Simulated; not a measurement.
# MoS2 sheet: single point

The task, for MoS2 sheet: one run (single point).

Computed with an electronic-structure code (DFT LDA, spin-orbit coupling, plane waves, PAW, unless a step's input says otherwise).

**1. The starting structure**

It takes space group P-6m2 (No. 187, hexagonal). Conventional cell: a = 3.160 Å, b = 3.160 Å, c = 19.130 Å, α = 90.00°, β = 90.00°, γ = 120.00°. S (site symmetry 3m) has 3 Mo at 2.40 Å as nearest neighbours. Around Mo (site symmetry -6m2) lie 6 S at 2.40 Å.

Structure file:

```
CELL_PARAMETERS angstrom
3.16000 0.00000 0.00000
-1.58000 2.73664 0.00000
0.00000 0.00000 19.13000
ATOMIC_POSITIONS crystal
S 0.66667 0.33333 0.41816
Mo 0.33333 0.66667 0.50000
S 0.66667 0.33333 0.58184
```

**2. Single point: MoS2 sheet**

File input.yaml:

```yaml
crystal:
  lattice:
    - [3.16, 0.0, 0.0]
    - [-1.58, 2.73664, 0.0]
    - [0.0, 0.0, 19.13]
  atoms:
    - { symbol: S, position: [0.666667, 0.333333, 0.418159] }
    - { symbol: Mo, position: [0.333333, 0.666667, 0.5] }
    - { symbol: S, position: [0.666667, 0.333333, 0.581841] }
scf:
  occupations: { method: fixed }
  n_extra_bands: 6
output:
  write_density: true
  write_potential: true
  elf: true
  volumetric_format: npy
kpoints:
  mp_grid: { grid: [12, 12, 1] }
efield:
  axis: 3
  dipole_correction: true
hamiltonian:
  xc: lda
  pseudopotentials: { kind: paw_fr }
magnetization:
  noncollinear: true
  spin_orbit: true
```

Launch:

```console
dft run input.yaml --threads 2 --pin off --max-ram 6144MiB --backend cpu --events-out ev --progress --plain --runs-dir out
```

Output:

```text
Warning: the atoms were moved onto the symmetric positions of the space group found under crystal.symmetry.tolerance 1.0e-5 (fractional; no operation is sought that the atoms, as they stand in a round, miss by more than twice it, and no atom is moved by as much as it), and the run uses the moved positions. Before a round's move an operation carried an atom to 4.21e-6 Å from where it should land, the largest such distance. Atom 0 (counting from 0) moved farthest, by 1.82e-6 Å; the longest move in fractions of the cell, of whichever atom, is 0.04 of the tolerance, in 1 round. To run the atoms as typed, lower crystal.symmetry.tolerance until the operations that they miss are no longer found, or set crystal.symmetry.detect: false (a key that needs symmetry detection or time reversal refuses this as the deck is read). The positions used, in the order of the run's atom list: position: [0.6666666666666667, 0.33333333333333337, 0.418159]; position: [0.3333333333333333, 0.6666666666666666, 0.5]; position: [0.6666666666666667, 0.33333333333333337, 0.581841]; The lattice was moved too: crystal.lattice keeps the space group found at crystal.symmetry.tolerance 1.0e-5 only nearly: the operation that it misses by the most changes a squared length by the fraction 1.75e-7. The run uses the lattice that is a stretch of the typed one, with no rotation, onto the one that keeps every operation to a double's rounding (on a very oblique basis the stretch itself rounds by more); the deck's lattice vector that moved farthest moved by 1.59e-7 Å. To run the lattice as typed, set crystal.symmetry.tolerance under 1.74e-7, the least fraction by which an operation that the lattice misses changes a squared length (the same key also sets how far an atom may lie from its image, so lowering it can lose operations that the atoms keep only within it), or set crystal.symmetry.detect: false, as for the atoms. crystal.lattice made exact, in Å and degrees: [[3.1599998406751015, 0.0, 0.0], [-1.5799999203375508, 2.7366401379794167, 0.0], [0.0, 0.0, 19.13]]. Pasted over the deck's crystal.lattice, beside positions in fractional coordinates, it runs the same cell (given as lengths and angles, that cell in the form's own orientation, a rigid turn of the misfit's size from the one run here, for which a checkpoint.post_process_only pass over this run's state can be refused: where this run relaxes nothing, give such a pass this deck's own crystal.lattice, as typed; behind a relaxation, as crystal.lattice, the state's own cell, identity.cell in its checkpoint.json), and a matrix so pasted ends this notice, except on a very skew basis of the lattice, where the rounding of the pasted numbers themselves can read as a misfit: the cell is then moved again, and that move is told again. The lattice as run is in this notice's lattice.as_run_ang field (Run.prep()["deck_notices"] in Python, the deck_notice line of an events file, deck_notices of dft run --dry-run=json, or deck_notices in record.json in the deck's checkpoint.write directory).
Warning: RAYON_NUM_THREADS=2 ignored (pool sized by the plan → 2); use --threads N
scf.n_extra_bands = 6 over 26 filled bands (N_el = 26.0): the run solves 32 bands
Engine: dft, x86_64-unknown-linux-gnu
Pseudopotentials: kind: paw_fr
Pseudopotential: S, paw_fr, valence charge 6, recommended cutoff 420 eV (normal), S.paw#standard-fr
Pseudopotential: Mo, paw_fr, valence charge 14, recommended cutoff 420 eV (normal), Mo.paw#standard-fr
Functional definition: SPW92
  exchange = slater_x
  correlation = pw_c
non-collinear run that drives no moment, with spin-orbit: no starting moment large enough to seed its density (crystal.atoms[].spin), no starting occupations that ask for one, no magnetisation constraint and no magnetic field, so the semilocal B_xc is pinned to zero
Crystal: 3 atoms, lattice volume = 165.432 Å³
Basis set: ecut = 420 eV, 3195 PW (Γ)
Bands: 32, of which v1, the nominal top of the filled ones, is band 26 counted from 1 (25 counted from 0)
Symmetry: 6 space group operations + 6 with time reversal
k-points: 19 of 144 (time reversal used)
Projection manifold: j_resolved (fully-relativistic pseudo-atomic orbitals)
Non-local potential: S, projectors of the file, l = 0: 2, l = 1: 4, l = 2: 4
Non-local potential: Mo, projectors of the file, l = 0: 3, l = 1: 4, l = 2: 4, l = 3: 2
PAW form: soft (Blöchl's): semilocal exchange-correlation on the pseudo side does not see the compensation charge
PAW frozen core: S, regenerated for the run's functional, and the local potential with it (the file was generated under x = pbe(κ = 0.804, μ = 0.2195149727645171), c = pbe(β = 0.06672455060314922))
PAW frozen core: Mo, regenerated for the run's functional, and the local potential with it (the file was generated under x = pbe(κ = 0.804, μ = 0.2195149727645171), c = pbe(β = 0.06672455060314922))
PAW one-centre angular grid: S, 110 points (default); XC on 64 Gauss nodes
PAW one-centre angular grid: Mo, 590 points (default); XC on 64 Gauss nodes
Initial density: superposition of atomic densities (neutral atoms: chi_scale 0, normalization atom)
Initial wavefunctions: pseudopotential atomic-orbital guess
Functional: x = slater, c = lda
SCF iter   1: F=—  HF=-6587.384351 eV  |F-HF|=—  |Δ(HF+E_count)|=         —  Δρ=4.99e-2  dr2=6.10e0  dr2_m=0.00e0 (ungated)  ethr=3.10e-3  |M|=0.00e0 ∫|m|=0.00e0 μB  |m|>n=0.0e0 m-floor=0.0e0 τ_xc=0.0e0  β_m=0.30  p=0.000 e·Å  D=2.14e-14 V/Å  ΔV_dip=-0.00 eV  dr2_dipole=1.40e-9  V_vac-E_F(+/−)=6.32/6.32 eV  ⟨swp⟩=6.0  Hψ=3060  notcnv=0  defer=33
efield: sawtooth ramp at fractional position 0.9500 (placed from the atoms, in the widest stretch of the axis that holds none; the zero of the levels goes with the place), width 0.1000; the density the first Hamiltonian is built on has a dipole p = 0.000 e·Å; the dipole correction subtracts the counter field D = 2.14e-14 V/Å, which shifts the + side's vacuum level by -0.00 eV against the − side's; the planar-averaged density in the ramp window peaks in size at 1.6e-6 e/Å³
preconditioner: auto → none  [insulator: Δε(μ)=1.723 eV  Ē_g=8.573 eV  n_scr=12 (ndim 8)  ℏωp=12.2 eV  f_vac=0.639  ε∞_Penn≈3.0]
SCF iter   2: F=—  HF=-6586.434002 eV  |F-HF|=—  |Δ(HF+E_count)|=   9.50e-1  Δρ=2.46e-2  dr2=3.36e0  dr2_m=0.00e0 (ungated)  ethr=3.10e-3  |M|=0.00e0 ∫|m|=0.00e0 μB  |m|>n=0.0e0 m-floor=0.0e0 τ_xc=0.0e0  β_m=0.30  p=0.000 e·Å  D=1.66e-5 V/Å  ΔV_dip=-0.00 eV  dr2_dipole=4.64e-12  V_vac-E_F(+/−)=7.58/7.58 eV  ⟨swp⟩=4.3  Hψ=1649  notcnv=0  defer=37  κ⁻¹=1.0e0(r=1)
SCF iter   3: F=—  HF=-6585.968769 eV  |F-HF|=—  |Δ(HF+E_count)|=   4.65e-1  Δρ=1.52e-2  dr2=3.30e-1  dr2_m=0.00e0 (ungated)  ethr=3.10e-3  |M|=0.00e0 ∫|m|=0.00e0 μB  |m|>n=0.0e0 m-floor=0.0e0 τ_xc=0.0e0  β_m=0.30  p=0.000 e·Å  D=1.72e-5 V/Å  ΔV_dip=-0.00 eV  dr2_dipole=2.52e-8  V_vac-E_F(+/−)=6.12/6.12 eV  ⟨swp⟩=3.0  Hψ=1151  notcnv=0  defer=33  κ⁻¹=2.4e-2(r=2)
SCF iter   4: F=—  HF=-6585.895992 eV  |F-HF|=—  |Δ(HF+E_count)|=   7.28e-2  Δρ=6.86e-3  dr2=3.60e-2  dr2_m=0.00e0 (ungated)  ethr=1.27e-3  |M|=0.00e0 ∫|m|=0.00e0 μB  |m|>n=0.0e0 m-floor=0.0e0 τ_xc=0.0e0  β_m=0.30  p=-0.000 e·Å  D=-7.33e-5 V/Å  ΔV_dip=0.00 eV  dr2_dipole=6.47e-8  V_vac-E_F(+/−)=6.12/6.11 eV  ⟨swp⟩=2.1  Hψ=947  notcnv=0  defer=37  κ⁻¹=6.1e-4(r=3)
SCF iter   5: F=—  HF=-6585.886931 eV  |F-HF|=—  |Δ(HF+E_count)|=   9.06e-3  Δρ=1.57e-3  dr2=7.67e-3  dr2_m=0.00e0 (ungated)  ethr=1.39e-4  |M|=0.00e0 ∫|m|=0.00e0 μB  |m|>n=0.0e0 m-floor=0.0e0 τ_xc=0.0e0  β_m=0.30  p=0.000 e·Å  D=2.10e-4 V/Å  ΔV_dip=-0.00 eV  dr2_dipole=3.37e-6  V_vac-E_F(+/−)=6.07/6.07 eV  ⟨swp⟩=2.1  Hψ=1039  notcnv=0  defer=38  κ⁻¹=5.3e-6(r=4)
SCF iter   6: F=—  HF=-6585.885915 eV  |F-HF|=—  |Δ(HF+E_count)|=   1.02e-3  Δρ=4.51e-4  dr2=3.55e-4  dr2_m=0.00e0 (ungated)  ethr=2.95e-5  |M|=0.00e0 ∫|m|=0.00e0 μB  |m|>n=0.0e0 m-floor=0.0e0 τ_xc=0.0e0  β_m=0.30  p=-0.001 e·Å  D=-6.93e-4 V/Å  ΔV_dip=0.01 eV  dr2_dipole=2.75e-5  V_vac-E_F(+/−)=6.12/6.11 eV  ⟨swp⟩=2.5  Hψ=904  notcnv=0  defer=38  κ⁻¹=5.0e-6(r=5)
SCF iter   7: F=—  HF=-6585.885950 eV  |F-HF|=—  |Δ(HF+E_count)|=   3.46e-5  Δρ=4.04e-4  dr2=6.59e-4  dr2_m=0.00e0 (ungated)  ethr=1.36e-6  |M|=0.00e0 ∫|m|=0.00e0 μB  |m|>n=0.0e0 m-floor=0.0e0 τ_xc=0.0e0  β_m=0.30  p=0.001 e·Å  D=1.05e-3 V/Å  ΔV_dip=-0.02 eV  dr2_dipole=6.58e-5  V_vac-E_F(+/−)=6.10/6.12 eV  ⟨swp⟩=3.1  Hψ=1255  notcnv=0  defer=38  κ⁻¹=4.6e-6(r=6)
SCF iter   8: F=—  HF=-6585.885853 eV  |F-HF|=—  |Δ(HF+E_count)|=   9.72e-5  Δρ=9.56e-5  dr2=9.81e-6  dr2_m=0.00e0 (ungated)  ethr=1.36e-6  |M|=0.00e0 ∫|m|=0.00e0 μB  |m|>n=0.0e0 m-floor=0.0e0 τ_xc=0.0e0  β_m=0.30  p=-0.000 e·Å  D=-1.22e-5 V/Å  ΔV_dip=0.00 eV  dr2_dipole=3.59e-9  V_vac-E_F(+/−)=6.10/6.10 eV  ⟨swp⟩=2.1  Hψ=882  notcnv=0  defer=38  κ⁻¹=1.4e-7(r=7)
SCF iter   9: F=—  HF=-6585.885851 eV  |F-HF|=—  |Δ(HF+E_count)|=   1.68e-6  Δρ=5.46e-5  dr2=1.06e-5  dr2_m=0.00e0 (ungated)  ethr=3.77e-8  |M|=0.00e0 ∫|m|=0.00e0 μB  |m|>n=0.0e0 m-floor=0.0e0 τ_xc=0.0e0  β_m=0.30  p=-0.000 e·Å  D=-8.21e-6 V/Å  ΔV_dip=0.00 eV  dr2_dipole=5.93e-9  V_vac-E_F(+/−)=6.10/6.10 eV  ⟨swp⟩=2.6  Hψ=1142  notcnv=0  defer=37  κ⁻¹=1.4e-8(r=8)
SCF iter  10: F=—  HF=-6585.885850 eV  |F-HF|=—  |Δ(HF+E_count)|=   1.24e-6  Δρ=2.89e-5  dr2=2.28e-6  dr2_m=0.00e0 (ungated)  ethr=3.77e-8  |M|=0.00e0 ∫|m|=0.00e0 μB  |m|>n=0.0e0 m-floor=0.0e0 τ_xc=0.0e0  β_m=0.30  p=0.000 e·Å  D=1.32e-6 V/Å  ΔV_dip=-0.00 eV  dr2_dipole=6.10e-10  V_vac-E_F(+/−)=6.10/6.10 eV  ⟨swp⟩=2.8  Hψ=850  notcnv=0  defer=37  κ⁻¹=1.5e-8(r=8)
SCF iter  11: F=-6585.885849 eV  HF=-6585.885849 eV  |F-HF|=2.26e-8  |Δ(HF+E_count)|=   3.81e-7  Δρ=4.17e-6  dr2=2.72e-8  dr2_m=0.00e0 (ungated)  ethr=3.85e-10  |M|=0.00e0 ∫|m|=0.00e0 μB  |m|>n=0.0e0 m-floor=0.0e0 τ_xc=0.0e0  p=-0.000 e·Å  D=-1.19e-6 V/Å  ΔV_dip=0.00 eV  dr2_dipole=6.23e-11  V_vac-E_F(+/−)=6.10/6.10 eV  ⟨swp⟩=10.9  Hψ=3069  notcnv=0
SCF 1 converged in 11 iterations: F = -6585.885849 eV  dr2 = 2.72e-8
WARN: The output density's exchange-correlation potential varies sharply where the density is thin. Do not read a vacuum level from v_tot or v_xc, or from such a field of the output density. On a cell that repeats whose density bears no net charge and no dipole along the vacuum's axis use v_es (v_loc + v_h of the components); under efield.dipole_correction with no amplitude use v_es + v_field, which holds any external_charges[].barrier, or the levels of the report's work_function block, which leave it out; under a non-zero efield.amplitude the vacuum is tilted and has no level; on a cell that repeats and bears such a dipole with no correction it is tilted too, and efield.dipole_correction with no amplitude gives each side of its ramp a level where efield: is served; in a cell that repeats whose density bears a net charge (total_charge, or a fill off its count) it is curved and has none; of a slab under crystal.periodic whose density bears no net charge use v_es, which has a level on each side, short of where the two are joined; of another it falls or rises all the way out and has none; of a slab beside external_charges read slab_vacuum_level instead, which it has where they leave it neutral. The grid or the basis barely resolves most such structure, and the values can differ between equally converged runs; as a rule a tighter scf.convergence.dr2_threshold does not remove it. Where the density itself ripples (under the LDA too) a higher basis.ecutwfc lessens it. The files hold the spikes' plane waves up to the density's cutoff. Files: v_tot_of_output_density and the like, and their columns of v_z.tsv (output.write_potential); v_xc_of_output_density and the like, and their columns of v_comp_z.tsv (output.write_potential_components). Measured: with its Gaussian average of σ = 0.25 Å subtracted twice, the exchange-correlation potential is over 0.1 eV at 68 of the grid points where the equally averaged density (valence and model cores) is under 1e-3 e/Å³, and 0.164 eV at the most among them, at an averaged density of 1.3e-5 e/Å³. The input density's (outcome.potential() and, of a run that writes arrays, v_tot and v_xc) is over 0.1 eV, so measured, at 68 points of its own thin density, 0.165 eV at the most. See output.write_potential in the manual, Limitations
SCF converged after 11 iterations
Stability not checked: this state was not tested for a lower state beside it, because the mixer in use, unlike msr1, does not test its closes by its own steps (another_mixer; see scf.mixing.algorithm and scf.lower_state_search)
Magnetization: |M| = 0.0000 μB,  M = (+0.0000, +0.0000, +0.0000) μB
Absolute magnetization: 0.0000 μB (∫|m|)
  site 0: m = (+0.0000, +0.0000, +0.0000) μB, |m| = 0.0000 μB  (R = 0.99 Å)
  site 1: m = (+0.0000, +0.0000, +0.0000) μB, |m| = 0.0000 μB  (R = 0.99 Å)
  site 2: m = (+0.0000, +0.0000, +0.0000) μB, |m| = 0.0000 μB  (R = 0.99 Å)
Free energy (F): -6585.885849 eV
Harris-Foulkes:  -6585.885849 eV  (|F-HF|=2.26e-8)
Internal energy: -6585.885849 eV  (E = F + TS)
E sigma→0 (E₀):  -6585.885849 eV
Fermi energy:    -0.865951 eV
Dipole field:    D = 0.000010 V/Å  (p = 0.000010 e·Å, saw-weighted, corrected)
Work function:   Φ+ = 6.0991 eV   Φ− = 6.0993 eV
Levels:          The Fermi level and band energies are counted from a zero that moves with the ramp; work functions are not
--- Per-component energies (eV) ---
  E_band       = -444.913371
  E_kinetic    = 656.517330
  E_local      = -15209.194393  (includes V_loc(G=0)·N_el)
  E_nonlocal   = 205.751976
  E_hartree    = 7232.324463
  E_xc         = -375.438452
  E_vxc        = -404.794423  (∫ρ·V_xc dr)
  E_paw        = -4227.593187  (= ΣΔE_a)
  E_vpaw       = -157.851174  (= ΣTr[D̂ρ^β])
  E_aug_tail   = 0.000027  (compensation charges beyond the density's cutoff)
  E_efield     = 0.000000  (sawtooth field / dipole correction)
  E_vefield    = 0.000000  (∫n·V_field dr)
  E_ewald      = 5130.964876
  E_core_change = 0.781510  (= ΣΔE_core)
  E_smearing   = -0.000000  (= −TS)
  E_closure    = -0.000000  (closes the sum)
  Σ components = -6585.885849   (vs F -6585.885849, Δ=0.00e0)
--- Band table (eV; the first three rows and the last of 19) ---
  k-point 0: bands = ["-61.5980", "-61.5980", "-37.4148", "-37.4148", "-34.9535", "-34.9535", "-34.7781", "-34.7781", "-15.0220", "-15.0220", "-13.6955", "-13.6955", "-6.5948", "-6.5948", "-3.5447", "-3.5447", "-3.4773", "-3.4773", "-2.7565", "-2.7565", "-2.4265", "-2.4265", "-2.3392", "-2.3392", "-0.9919", "-0.9919", "1.8516", "1.8516", "1.9335", "1.9335", "2.1530", "2.1530"]
  k-point 1: bands = ["-61.5953", "-61.5953", "-37.4221", "-37.4221", "-34.9568", "-34.9568", "-34.7963", "-34.7963", "-14.9156", "-14.9156", "-13.6514", "-13.6514", "-6.4735", "-6.4735", "-3.7483", "-3.7483", "-3.3991", "-3.3991", "-3.2205", "-3.2205", "-2.5515", "-2.5515", "-2.0737", "-2.0737", "-1.0348", "-1.0348", "1.7365", "1.7365", "1.8489", "1.8489", "2.0246", "2.0246"]
  k-point 2: bands = ["-61.5876", "-61.5876", "-37.4426", "-37.4426", "-34.9695", "-34.9695", "-34.8411", "-34.8411", "-14.6124", "-14.6124", "-13.5260", "-13.5260", "-6.1693", "-6.1693", "-4.2808", "-4.2808", "-3.8754", "-3.8754", "-3.0902", "-3.0902", "-2.9424", "-2.9424", "-1.9864", "-1.9864", "-1.2504", "-1.2504", "1.3601", "1.3601", "1.6696", "1.6696", "1.7579", "1.7579"]
  k-point 18: bands = ["-61.5510", "-61.5510", "-37.5574", "-37.5327", "-35.1079", "-35.0568", "-34.9985", "-34.9822", "-12.8101", "-12.7436", "-12.7407", "-12.7366", "-6.4101", "-6.4028", "-5.5916", "-5.5553", "-5.0771", "-5.0163", "-4.4412", "-4.4226", "-3.8542", "-3.8028", "-3.0815", "-3.0577", "-1.0138", "-0.8660", "0.8093", "0.8121", "2.0550", "2.0878", "2.6086", "2.7515"]
```

Run time: 10 s. Hardware: 2 threads of Intel Xeon 6975P-C (Granite Rapids), shared host; peak memory 0.78 GiB.

Density in a lattice plane of the grid's cell (edges 3.16 and 19.13 Å, at 0.333 of the third edge), which holds S.

Values in e/Å³, 12 rows by 6 columns:
```
0.00 0.00 0.00 0.00 0.00 0.00
0.00 0.00 0.00 0.00 0.00 0.00
0.00 0.00 0.00 0.00 0.00 0.00
0.02 0.01 0.02 0.04 0.05 0.04
0.43 0.16 0.44 1.09 0.15 1.05
0.51 1.01 0.58 0.27 0.24 0.26
0.43 0.16 0.44 1.09 0.15 1.05
0.02 0.01 0.02 0.04 0.05 0.04
0.00 0.00 0.00 0.00 0.00 0.00
0.00 0.00 0.00 0.00 0.00 0.00
0.00 0.00 0.00 0.00 0.00 0.00
0.00 0.00 0.00 0.00 0.00 0.00
```
Columns run along the first of these edges and rows up along the second, over one cell in 6 and 12 even steps from the bottom left corner. Atoms in the plane (fractional): S at (0.67, 0.42), S at (0.67, 0.58).

ELF in the same plane.

Values, 12 rows by 6 columns:
```
0.00 0.00 0.00 0.00 0.00 0.00
0.00 0.00 0.00 0.00 0.00 0.00
0.00 0.00 0.00 0.00 0.01 0.00
0.15 0.01 0.16 0.66 0.78 0.65
0.71 0.19 0.69 0.66 0.01 0.64
0.23 0.43 0.25 0.17 0.17 0.17
0.71 0.19 0.69 0.66 0.01 0.64
0.15 0.01 0.16 0.66 0.78 0.65
0.00 0.00 0.00 0.00 0.01 0.00
0.00 0.00 0.00 0.00 0.00 0.00
0.00 0.00 0.00 0.00 0.00 0.00
0.00 0.00 0.00 0.00 0.00 0.00
```
Columns run along the first of these edges and rows up along the second, over one cell in 6 and 12 even steps from the bottom left corner. Atoms in the plane (fractional): S at (0.67, 0.42), S at (0.67, 0.58).

Both are smooth fields of the valence electrons: close to the nuclei they are not physical.

Outside the cores ELF peaks at 0.95 beside S, off the lines to its neighbours, 0.8 Å from S; 0.86 in the shell around S, 0.8 Å from S; 0.86 on the S–Mo line, 0.8 Å from S.

**3. Summary of results**

```
step  energy (eV)  gap on the mesh (eV)  time
   2    -6585.886                  1.68  10 s
```

What this shows: The values hold for the settings typed; their convergence was not tested in this session.

These are semilocal Kohn-Sham gaps, which aren't the measured quantity. Such gaps usually fall short of the measured ones.
